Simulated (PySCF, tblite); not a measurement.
**C3H11GeNSi: geometry, infrared bands and NMR shifts**

What infrared bands and NMR shifts should C3H11GeNSi (`C=CC[SiH2][GeH2][NH2]`) show?

Programs: tblite 0.8.0 and PySCF 2.14.0, with density-fitted response routines of our own. Each step states its level of theory. These are calculated values for one molecule in the gas phase, unless marked as measured. Atoms are numbered from 0 throughout.

## (1) Starting geometry

17 atoms, charge 0, multiplicity 1; geometry from: force field or distance geometry start.

Bonds of the start (Å): C0–C1 1.33, C1–C2 1.46, C2–Si3 1.86, Si3–Ge4 2.29, Ge4–N5 1.87, C0–H6 1.11, C0–H7 1.09, C1–H8 1.09, C2–H9 1.10, C2–H10 1.12, Si3–H11 1.46, Si3–H12 1.48, Ge4–H13 1.53, Ge4–H14 1.57, N5–H15 1.04, N5–H16 1.06.

## (2) Optimising the geometry with GFN2-xTB

The job: settings as JSON, then the geometry in Å.

```
{"job": {"kind": "relax", "xc": "GFN2-xTB", "basis": "xTB"}, "charge": 0, "multiplicity": 1}
C     -2.426900    -1.610800     1.585200
C     -1.465800    -0.722100     1.371800
C     -1.411100     0.059700     0.137900
Si     0.154300    -0.241600    -0.825900
Ge     1.576900     1.552200    -0.857500
N      3.289400     0.951200    -0.404100
H     -3.172600    -1.680400     0.764400
H     -2.509200    -2.210200     2.486000
H     -0.698200    -0.596800     2.131300
H     -2.263500    -0.215900    -0.506500
H     -1.503900     1.161200     0.337300
H     -0.243400    -0.582700    -2.184800
H      0.787300    -1.415400    -0.183400
H      1.178800     2.698700     0.072800
H      1.674500     2.006900    -2.362200
H      3.877800     0.883300    -1.258800
H      3.148700    -0.025300    -0.014600
```

Command:

```
> OMP_NUM_THREADS=1 python probes_run.py task.json out
```

One launch serves the whole session: the jobs run in the order shown.

**Question.** This job is followed by: GFN2-xTB harmonic vibrations, gas phase; GIAO PBE0/pcSseg-1 NMR shielding, non-relativistic, gas phase. What will the session give for the following? strongest single infrared mode (GFN2-xTB); zero-point energy (GFN2-xTB); 13C shifts against TMS (PBE0/pcSseg-1); 1H shifts against TMS (PBE0/pcSseg-1, means over atoms taken as alike); 29Si shifts against TMS (PBE0/pcSseg-1); 73Ge shifts against GeMe4 (PBE0/pcSseg-1); 15N shifts against NH3 (PBE0/pcSseg-1).

The runs gave:

```
                                                              quantity                                          value
                             strongest single infrared mode (GFN2-xTB)                          1934 cm⁻¹, 576 km/mol
                                          zero-point energy (GFN2-xTB)                                  78.1 kcal/mol
                                13C shifts against TMS (PBE0/pcSseg-1)                         144.2, 120.1, 20.4 ppm
1H shifts against TMS (PBE0/pcSseg-1, means over atoms taken as alike)  6.30, 5.37, 5.23, 4.78, 3.93, 1.79, -0.81 ppm
                               29Si shifts against TMS (PBE0/pcSseg-1)                                      -65.7 ppm
                             73Ge shifts against GeMe4 (PBE0/pcSseg-1)                                       -149 ppm
                                15N shifts against NH3 (PBE0/pcSseg-1)                                       -9.2 ppm
```

Relaxing lowered the energy by 0.527 eV in 192 steps; the close pair that moved most is Si3–Ge4, from 2.290 to 2.360 Å. The lowest mode is slightly imaginary (18i cm⁻¹), a soft motion within the noise of the Hessian, so the minimum is not strictly shown. The strongest single mode, at 1934 cm⁻¹, moves mainly H14 and H13. Unscaled tight-binding wavenumbers are off by several per cent, some by more. Its intensities can rank the bands wrongly. The most deshielded carbon is C1 (alkene CH), at 144.2 ppm: the olefinic region. The most deshielded hydrogen is H8 (hydrogen on an alkene CH), at 6.30 ppm: attached to an sp2 carbon and in the plane of the double bond. At PBE0/pcSseg-1: The widest tensor belongs to Ge4: span 371 ppm, with a paramagnetic part of -1279 ppm. Spin-orbit coupling is left out, which matters for shieldings and couplings at and beside the heavy atoms.

Wall-clock times with 17 atoms in the input: PBE0/pcSseg-1 NMR shielding in PySCF, 35 s, on one thread of Arm Neoverse V1. The hosts were shared with other jobs.
